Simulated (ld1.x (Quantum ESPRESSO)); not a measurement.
**Cadmium: generating and testing a TM potential**

Do these settings give a usable potential? It is generated, then checked for transferability, scattering, ghosts and hardness.

The numbers are computed with ld1.x (Quantum ESPRESSO) 7.5 (PBE, scalar-relativistic, spin-unpolarised reference atom).

### Step 1. Settings

The settings as typed:

* element: cadmium (Cd, Z = 48)
* type: norm-conserving Troullier–Martins (Kleinman–Bylander form)
* frozen core: [Kr]
* valence charge: 12
* reference configuration: 4d10 5s1 5p1
* partial waves: 5s (bound): rc 2.05 bohr; 4d (bound): rc 1.30 bohr; 5p (bound): rc 2.20 bohr
* local potential: the p channel
* core correction: not asked for

The nodes and maxima of the atom's own shells, from an earlier all-electron run, set the scale for the radii.

All-electron outer shells of the reference configuration (PBE, scalar-relativistic, ld1.x):

```csv
shell,level (eV),outermost node (bohr),outermost maximum (bohr)
4s,-107.90,0.43,0.79
4p,-68.96,0.43,0.84
4d,-13.66,0.42,0.98
5s,-6.93,1.06,2.29
5p,-2.08,1.19,3.17
```

### Step 2. The generation run

File Cd.in:

```
 &input
   title='Cd', zed=48., rel=1, dft='PBE', iswitch=3,
   config='[Kr] 4d10 5s1 5p1',
   nld=3, rlderiv=2.40, eminld=-3.0, emaxld=5.0, deld=0.02
 /
 &inputp
   pseudotype=2, tm=.true., lloc=1,
   nlcc=.false.,
   file_pseudopw='Cd.UPF', file_wfcaegen='ae.wfc', file_wfcncgen='nc.wfc', file_beta='beta', file_chi='chi'
 /
3
5S  1  0   1.00   0.00  2.05  2.05  0.0
4D  3  2  10.00   0.00  1.30  1.30  0.0
5P  2  1   1.00   0.00  2.20  2.20  0.0
 &test
   configts(1)='4d10 5s1 5p1'
 /
```

The run is started by

```sh
$ ld1.x < Cd.in > Cd.out
```

Output in Cd.out (without the banner and most projector matrices):

```text
     Program LD1 v.7.5
     --------------------------- All-electron run ----------------------------

     Cd
     scalar relativistic calculation

     atomic number is 48.00
     dft =PBE   lsd =0 sic =0 latt =0  beta=0.20 tr2=1.0E-14
     Exchange-correlation= PBE
                           (   1   4   3   4   0   0   0)
     mesh =1239 r(mesh) =  99.86297 a.u. xmin = -7.00 dx = 0.01250
     1 Ry =  13.60569312 eV, c = 137.03599908

     n l     nl                  e(Ry)          e(Ha)          e(eV)
     1 0     1S 1( 2.00)     -1949.7529      -974.8765    -26527.7401
     2 0     2S 1( 2.00)      -289.5824      -144.7912     -3939.9687
     2 1     2P 1( 6.00)      -259.8489      -129.9244     -3535.4240
     3 0     3S 1( 2.00)       -54.0883       -27.0441      -735.9083
     3 1     3P 1( 6.00)       -44.3350       -22.1675      -603.2088
     4 0     4S 1( 2.00)        -7.9303        -3.9652      -107.8978
     4 1     4P 1( 6.00)        -5.0681        -2.5340       -68.9548
     3 2     3D 1(10.00)       -29.0740       -14.5370      -395.5713
     4 2     4D 1(10.00)        -1.0042        -0.5021       -13.6627
     5 0     5S 1( 1.00)        -0.5092        -0.2546        -6.9278
     5 1     5P 1( 1.00)        -0.1526        -0.0763        -2.0758

     final scf error:  9.1E-15 reached in  28 iterations

     Etot =  -11188.970706 Ry,   -5594.485353 Ha, -152233.701793 eV

     Ekin =   11643.114586 Ry,    5821.557293 Ha,  158412.644052 eV
     Encl =  -27046.881085 Ry,  -13523.440542 Ha, -367991.563976 eV
     Eh   =    4523.258541 Ry,    2261.629270 Ha,   61542.067620 eV
     Exc  =    -308.462748 Ry,    -154.231374 Ha,   -4196.849489 eV

     normalization and overlap integrals

     s(1S/1S) =  1.000000  <r> =   0.0304  <r2> =    0.0012  r(max) =   0.0196
     s(2S/2S) =  1.000000  <r> =   0.1317  <r2> =    0.0204  r(max) =   0.1112
     s(2P/2P) =  1.000000  <r> =   0.1149  <r2> =    0.0161  r(max) =   0.0888
     s(3S/3S) =  1.000000  <r> =   0.3583  <r2> =    0.1468  r(max) =   0.3259
     s(3P/3P) =  1.000000  <r> =   0.3571  <r2> =    0.1480  r(max) =   0.3178
     s(4S/4S) =  1.000000  <r> =   0.8792  <r2> =    0.8759  r(max) =   0.7916
     s(4P/4P) =  1.000000  <r> =   0.9602  <r2> =    1.0564  r(max) =   0.8427
     s(3D/3D) =  1.000000  <r> =   0.3347  <r2> =    0.1333  r(max) =   0.2668
     s(4D/4D) =  1.000000  <r> =   1.2796  <r2> =    1.9924  r(max) =   0.9790
     s(5S/5S) =  1.000000  <r> =   2.8116  <r2> =    9.1315  r(max) =   2.2906
     s(5P/5P) =  1.000000  <r> =   4.1852  <r2> =   20.9162  r(max) =   3.1702

     ------------------------ End of All-electron run ------------------------

     --------------------- Generating NC pseudopotential ---------------------

      Generating local pot.: lloc=1, matching radius rcloc =   2.2000

      Wfc   5S  rcut= 2.073  Using Troullier-Martins method

      Wfc   4D  rcut= 1.289  Using Troullier-Martins method

     ------------------- End of pseudopotential generation -------------------

     [... the all-electron block is printed once more ...]


     Computing logarithmic derivative in   2.39305
     Computing logarithmic derivative in   2.39305
     Computing the partial wave expansion
     R is outside the sphere for l=    0 j= 0.00
       no projector for channel:   1
     R is outside the sphere for l=    2 j= 0.00

     ---------------------- Testing the pseudopotential ----------------------

     Cd
     scalar relativistic calculation

     atomic number is 48.00   valence charge is 12.00
     dft =PBE   lsd =0 sic =0 latt =0  beta=0.20 tr2=1.0E-14
     mesh =1239 r(mesh) =  99.86297 xmin = -7.00 dx = 0.01250

     n l     nl             e AE (Ry)        e PS (Ry)    De AE-PS (Ry)
     3 2     4D   1(10.00)       -1.00419       -1.00420        0.00001
     1 0     5S   1( 1.00)       -0.50918       -0.50919        0.00000
     2 1     5P   1( 1.00)       -0.15257       -0.15257       -0.00000

     eps = 4.0E-16  iter = 28

     Etot =  -11188.970706 Ry,   -5594.485353 Ha, -152233.701793 eV
     Etotps =   -92.260180 Ry,     -46.130090 Ha,   -1255.263702 eV

     Ekin =      78.626555 Ry,      39.313278 Ha,    1069.768783 eV
     Encl =    -166.733562 Ry,     -83.366781 Ha,   -2268.525675 eV
     Ehrt =      85.428402 Ry,      42.714201 Ha,    1162.312620 eV
     Ecxc =     -13.001402 Ry,      -6.500701 Ha,    -176.893085 eV
     Epseu=     -76.580174 Ry,     -38.290087 Ha,   -1041.926345 eV

     ---------------------- End of pseudopotential test ----------------------
```

It took 3 s on 1 thread of Neoverse-V1, shared host. This counts the later configuration tests of the new file too.

All-electron and pseudo partial waves u(r) = r·R(r), from the program's wave files:

| r (bohr) | 5s AE | 5s PS |
| --- | --- | --- |
| 0.110 | -0.1070 | 0.0121 |
| 0.220 | 0.1611 | 0.0248 |
| 0.330 | 0.1452 | 0.0389 |
| 0.440 | -0.0521 | 0.0551 |
| 0.550 | -0.2247 | 0.0742 |
| 0.660 | -0.2997 | 0.0972 |
| 0.770 | -0.2817 | 0.1249 |
| 0.880 | -0.1999 | 0.1584 |
| 0.990 | -0.0848 | 0.1981 |
| 1.100 | 0.0414 | 0.2445 |
| 1.210 | 0.1643 | 0.2969 |
| 1.320 | 0.2761 | 0.3539 |
| 1.430 | 0.3730 | 0.4132 |
| 1.540 | 0.4540 | 0.4716 |
| 1.650 | 0.5194 | 0.5255 |
| 1.760 | 0.5705 | 0.5720 |
| 1.870 | 0.6086 | 0.6088 |
| 1.980 | 0.6355 | 0.6355 |
| 2.090 | 0.6527 | 0.6527 |
| 2.200 | 0.6616 | 0.6616 |
| 2.310 | 0.6636 | 0.6636 |
| 2.420 | 0.6599 | 0.6599 |
| 2.530 | 0.6515 | 0.6515 |
| 2.640 | 0.6393 | 0.6393 |
| 2.750 | 0.6241 | 0.6241 |
| 2.860 | 0.6065 | 0.6065 |

### Step 3. Testing the new file in other configurations

File Cd.test.in:

```
 &input
   title='Cd', zed=48., rel=1, dft='PBE', iswitch=2,
   config='[Kr] 4d10 5s1 5p1'
 /
 &test
   file_pseudo='Cd.UPF', nconf=8,
   configts(1)='4d10 5s1 5p1',
   configts(2)='4d10 5s2 5p0',
   configts(3)='4d10 5s1 5p0',
   configts(4)='4d10 5s0 5p0',
   configts(5)='4d9 5s0 5p0',
   configts(6)='4d9 5s2 5p0',
   configts(7)='4d9 5s2 5p1',
   configts(8)='4d10 5s0 5p1'
 /
```

The run is started by

```sh
$ ld1.x < Cd.test.in > Cd.test.out
```

Cd.test.out, the pseudopotential blocks, each with the warnings that came before it:

```text
     ---------------------- Testing the pseudopotential ----------------------

     Cd
     scalar relativistic calculation

     atomic number is 48.00   valence charge is 12.00
     dft =PBE   lsd =0 sic =0 latt =0  beta=0.20 tr2=1.0E-14
     mesh =1239 r(mesh) =  99.86297 xmin = -7.00 dx = 0.01250

     n l     nl             e AE (Ry)        e PS (Ry)    De AE-PS (Ry)
     3 2     4D   1(10.00)       -1.00419       -1.00420        0.00001
     1 0     5S   1( 1.00)       -0.50918       -0.50919        0.00000
     2 1     5P   1( 1.00)       -0.15257       -0.15257       -0.00000

     eps = 7.0E-15  iter = 23

     Etot =  -11188.970706 Ry,   -5594.485353 Ha, -152233.701793 eV
     Etotps =   -92.260180 Ry,     -46.130090 Ha,   -1255.263703 eV

     Ekin =      78.626555 Ry,      39.313278 Ha,    1069.768782 eV
     Encl =    -166.733562 Ry,     -83.366781 Ha,   -2268.525676 eV
     Ehrt =      85.428402 Ry,      42.714201 Ha,    1162.312621 eV
     Ecxc =     -13.001402 Ry,      -6.500701 Ha,    -176.893085 eV
     Epseu=     -76.580174 Ry,     -38.290087 Ha,   -1041.926346 eV

     ---------------------- End of pseudopotential test ----------------------

     ---------------------- Testing the pseudopotential ----------------------

     Cd
     [...]
     n l     nl             e AE (Ry)        e PS (Ry)    De AE-PS (Ry)
     3 2     4D   1(10.00)       -0.86235       -0.85644       -0.00591  !
     1 0     5S   1( 2.00)       -0.41595       -0.41426       -0.00168
     2 1     5P   1( 0.00)       -0.08698       -0.08644       -0.00055

     eps = 4.7E-15  iter = 19

     Etot =  -11189.313619 Ry,   -5594.656809 Ha, -152238.367353 eV
     Etotps =   -92.602743 Ry,     -46.301371 Ha,   -1259.924500 eV
     dEtot_ae =      -0.342912 Ry
     dEtot_ps =      -0.342562 Ry,   Delta E=      -0.000350 Ry

     [...]
     ---------------------- End of pseudopotential test ----------------------

     ---------------------- Testing the pseudopotential ----------------------

     Cd
     [...]
     n l     nl             e AE (Ry)        e PS (Ry)    De AE-PS (Ry)
     3 2     4D   1(10.00)       -1.50745       -1.50842        0.00096
     1 0     5S   1( 1.00)       -0.95974       -0.96007        0.00033
     2 1     5P   1( 0.00)       -0.54202       -0.54230        0.00028

     eps = 9.4E-15  iter = 39

     Etot =  -11188.632128 Ry,   -5594.316064 Ha, -152229.095197 eV
     Etotps =   -91.921449 Ry,     -45.960724 Ha,   -1250.655023 eV
     dEtot_ae =       0.338579 Ry
     dEtot_ps =       0.338732 Ry,   Delta E=      -0.000153 Ry

     [...]
     ---------------------- End of pseudopotential test ----------------------

     Warning: n=1, l=0 expected 0 nodes, found 1
     ---------------------- Testing the pseudopotential ----------------------

     Cd
     [...]
     n l     nl             e AE (Ry)        e PS (Ry)    De AE-PS (Ry)
     3 2     4D   1(10.00)       -2.23756       -2.23258       -0.00498
     1 0     5S   1( 0.00)       -1.56658       -1.58997        0.02339  !
     2 1     5P   1( 0.00)       -1.07267       -1.07107       -0.00160

     eps = 1.1E-15  iter =  7

     Etot =  -11187.373385 Ry,   -5593.686692 Ha, -152211.969123 eV
     Etotps =   -90.664284 Ry,     -45.332142 Ha,   -1233.550425 eV
     dEtot_ae =       1.597322 Ry
     dEtot_ps =       1.595897 Ry,   Delta E=       0.001425 Ry

     [...]
     ---------------------- End of pseudopotential test ----------------------

     ---------------------- Testing the pseudopotential ----------------------

     Cd
     [...]
     n l     nl             e AE (Ry)        e PS (Ry)    De AE-PS (Ry)
     3 2     4D   1( 9.00)       -3.36791       -3.40286        0.03495  !
     1 0     5S   1( 0.00)       -2.37125       -2.37125        0.00000
     2 1     5P   1( 0.00)       -1.77919       -1.78056        0.00137

     eps = 9.4E-15  iter =  7

     Etot =  -11184.579779 Ry,   -5592.289889 Ha, -152173.960183 eV
     Etotps =   -87.856259 Ry,     -43.928130 Ha,   -1195.345303 eV
     dEtot_ae =       4.390927 Ry
     dEtot_ps =       4.403921 Ry,   Delta E=      -0.012994 Ry

     [...]
     ---------------------- End of pseudopotential test ----------------------

     BEWARE! Errors in PS-KS equations
     Warning: n=2, l=1 expected 0 nodes, found 2
     Warning: n=3, l=2 expected 0 nodes, found 1
     ---------------------- Testing the pseudopotential ----------------------

     Cd
     [...]
     n l     nl             e AE (Ry)        e PS (Ry)    De AE-PS (Ry)
     3 2     4D   1( 9.00)       -1.80616       -2.17278        0.36662  !
     1 0     5S   1( 2.00)       -1.07221       -1.07221        0.00000
     2 1     5P   1( 0.00)       -0.61331       -0.61331        0.00000

     eps = 3.5E-25  iter =  6

     Etot =  -11187.992505 Ry,   -5593.996252 Ha, -152220.392685 eV
     Etotps =   -21.699455 Ry,     -10.849727 Ha,    -295.236120 eV
     dEtot_ae =       0.978201 Ry
     dEtot_ps =      70.560726 Ry,   Delta E=     -69.582525 Ry

     [...]
     ---------------------- End of pseudopotential test ----------------------

     Warning: convergence not achieved
     ---------------------- Testing the pseudopotential ----------------------

     Cd
     [...]
     n l     nl             e AE (Ry)        e PS (Ry)    De AE-PS (Ry)
     3 2     4D   1( 9.00)       -1.26867       -0.00007       -1.26860  !
     1 0     5S   1( 2.00)       -0.58792       -0.00359       -0.58433  !
     2 1     5P   1( 1.00)       -0.18563       -0.00000       -0.18563  !

     eps = 2.6E-01  iter =201

     Etot =  -11188.384156 Ry,   -5594.192078 Ha, -152225.721371 eV
     Etotps =    -0.305599 Ry,      -0.152800 Ha,      -4.157889 eV
     dEtot_ae =       0.586550 Ry
     dEtot_ps =      91.954581 Ry,   Delta E=     -91.368031 Ry

     [...]
     ---------------------- End of pseudopotential test ----------------------

     ---------------------- Testing the pseudopotential ----------------------

     Cd
     [...]
     n l     nl             e AE (Ry)        e PS (Ry)    De AE-PS (Ry)
     3 2     4D   1(10.00)       -1.62258       -1.62025       -0.00233
     1 0     5S   1( 0.00)       -1.03381       -1.03174       -0.00207
     2 1     5P   1( 1.00)       -0.60173       -0.60104       -0.00068

     eps = 8.7E-15  iter = 19

     Etot =  -11188.207411 Ry,   -5594.103706 Ha, -152223.316637 eV
     Etotps =   -91.497248 Ry,     -45.748624 Ha,   -1244.883480 eV
     dEtot_ae =       0.763295 Ry
     dEtot_ps =       0.762932 Ry,   Delta E=       0.000363 Ry

     [...]
     ---------------------- End of pseudopotential test ----------------------
```

2 tests gave no usable energy difference (4d9 5s2 5p0; 4d9 5s2 5p1).

Energies count from the reference configuration 4d10 5s1 5p1; the error is all-electron less pseudo. A star marks tests that logged a warning.

```csv
valence configuration,charge,ΔE all-electron (eV),error AE − PS (meV)
4d10 5s2 5p0,0,-4.666,-4.8
4d10 5s1 5p0,+1,4.607,-2.1
4d10 5s0 5p0 *,+2,21.733,+19
4d9 5s0 5p0,+3,59.742,-177
4d10 5s0 5p1,+1,10.385,+4.9
```

### Step 4. Scattering by logarithmic derivatives

Taken from the files of the generation run. The phase is arctan(r·u′/u) with u = r·R, unwrapped, with energies in Ry. A pole is an energy at which the radial function vanishes at the test radius. The pseudo phase is shifted by a multiple of π to meet the all-electron one at the reference energy. Levels narrower than the energy grid can be missing from the poles. The last column is the largest difference on the grid between −1 and +1 Ry.

```tsv
channel	radius (bohr)	reference (Ry)	poles AE	poles PS	window around the reference with phases within 0.05 rad (Ry)	largest difference near zero (rad)
s	2.39	-0.51	2.18	-1.12, 2.79	-0.8 to 2.9	0.054
p	2.39	-0.15	3.63	2.81	below 1.6	0.044
d	2.39	-1.00	-0.75	-0.73	below 0.4	0.084
```

Phases (rad) along the scan:

| E (Ry) | d AE | d PS | s AE | s PS |
| --- | --- | --- | --- | --- |
| -3.00 | 1.317 | 1.325 | 1.260 | 4.385 |
| -2.52 | 1.285 | 1.295 | 1.213 | 4.330 |
| -2.04 | 1.228 | 1.241 | 1.138 | 4.240 |
| -1.56 | 1.069 | 1.093 | 1.008 | 4.061 |
| -1.08 | -0.807 | -0.801 | 0.730 | 1.136 |
| -0.60 | -1.650 | -1.636 | 0.043 | 0.046 |
| -0.12 | -1.778 | -1.750 | -0.818 | -0.795 |
| 0.36 | -1.863 | -1.815 | -1.208 | -1.171 |
| 0.84 | -1.958 | -1.874 | -1.379 | -1.340 |
| 1.32 | -2.101 | -1.944 | -1.472 | -1.433 |
| 1.80 | -2.375 | -2.041 | -1.534 | -1.493 |
| 2.28 | -2.980 | -2.191 | -1.579 | -1.536 |
| 2.76 | -3.785 | -2.460 | -1.617 | -1.569 |
| 3.24 | -4.217 | -2.956 | -1.651 | -1.597 |
| 3.72 | -4.414 | -3.596 | -1.686 | -1.621 |
| 4.20 | -4.521 | -4.034 | -1.723 | -1.645 |
| 4.68 | -4.590 | -4.266 | -1.768 | -1.668 |

### Step 5. Cutoff and ghost test in a Bessel basis

This step uses the generator's waves and projectors in a separate script. Basis: spherical Bessel functions vanishing at 20 bohr, q² up to the cutoff; potential fixed at the reference.

All-electron valence levels (Ry): 5s -0.5092, 4d -1.0042, 5p -0.1526. The lowest levels of each channel (Ry) by cutoff; the last column sums, over occupied levels, occupation times the distance from the level at 400 Ry. A positive value at high cutoff is not a bound level.

| cutoff (Ry) | s #1 | s #2 | d #1 | p #1 | f #1 | Σ f·Δε (mRy) |
| --- | --- | --- | --- | --- | --- | --- |
| 8 | -0.5897 | -0.5008 | 0.0309 | -0.1505 | 0.0916 | 10361.2 |
| 15 | -1.0616 | -0.5058 | 0.0290 | -0.1512 | 0.0916 | 10336.1 |
| 25 | -1.1051 | -0.5089 | -0.2082 | -0.1524 | 0.0916 | 7960.1 |
| 40 | -1.1349 | -0.5091 | -0.8377 | -0.1525 | 0.0916 | 1664.6 |
| 60 | -1.1399 | -0.5092 | -0.9893 | -0.1525 | 0.0916 | 149.1 |
| 80 | -1.1409 | -0.5092 | -1.0032 | -0.1526 | 0.0916 | 9.9 |
| 90 | -1.1410 | -0.5092 | -1.0040 | -0.1526 | 0.0916 | 1.9 |
| 120 | -1.1411 | -0.5092 | -1.0041 | -0.1526 | 0.0916 | 1.1 |
| 140 | -1.1412 | -0.5092 | -1.0042 | -0.1526 | 0.0916 | 0.4 |
| 180 | -1.1412 | -0.5092 | -1.0042 | -0.1526 | 0.0916 | 0.0 |
| 400 | -1.1412 | -0.5092 | -1.0042 | -0.1526 | 0.0916 | 0.0 |

The sum stays within 10 mRy from 80 Ry and within 1 mRy from 140 Ry. The sum leaves out empty levels, which can need more. Ghost test: ghost state, bound below the all-electron valence or empty levels of the same l: s at -15.5 eV.

### Step 6. What came out

| quantity | value |
| --- | --- |
| cutoffs for 10 and 1 mRy, occupied levels | 80 Ry and 140 Ry |
| bound ghosts | s at -15.53 eV |
| largest test error (AE − PS) | -177 meV, for 4d9 5s0 5p0 (2 tests unsolved) |
| largest phase difference near zero energy, channels read | 0.084 rad |

What this shows: A bound ghost (s) makes it unfit for use: electrons can fall into a state that the atom doesn't have. By total energies transferability is fair for so large an energy: the largest error is 177 meV on 59.7 eV, for 4d9 5s0 5p0. That test lies far up in energy; among those under 40 eV, nearer to bonding, the largest error is 19 meV. Of the tests 2 gave no usable energy difference, which is a warning in itself. By its cutoff, 80 Ry for the looser tolerance, it is hard. The slowest occupied level is 4d: taken alone it needs 80 Ry to come within 1 mRy, against 21 Ry for 5s. Near zero energy the largest phase difference among the channels read is 0.08 rad, in the d channel. All of this concerns the isolated atom, not yet a solid.
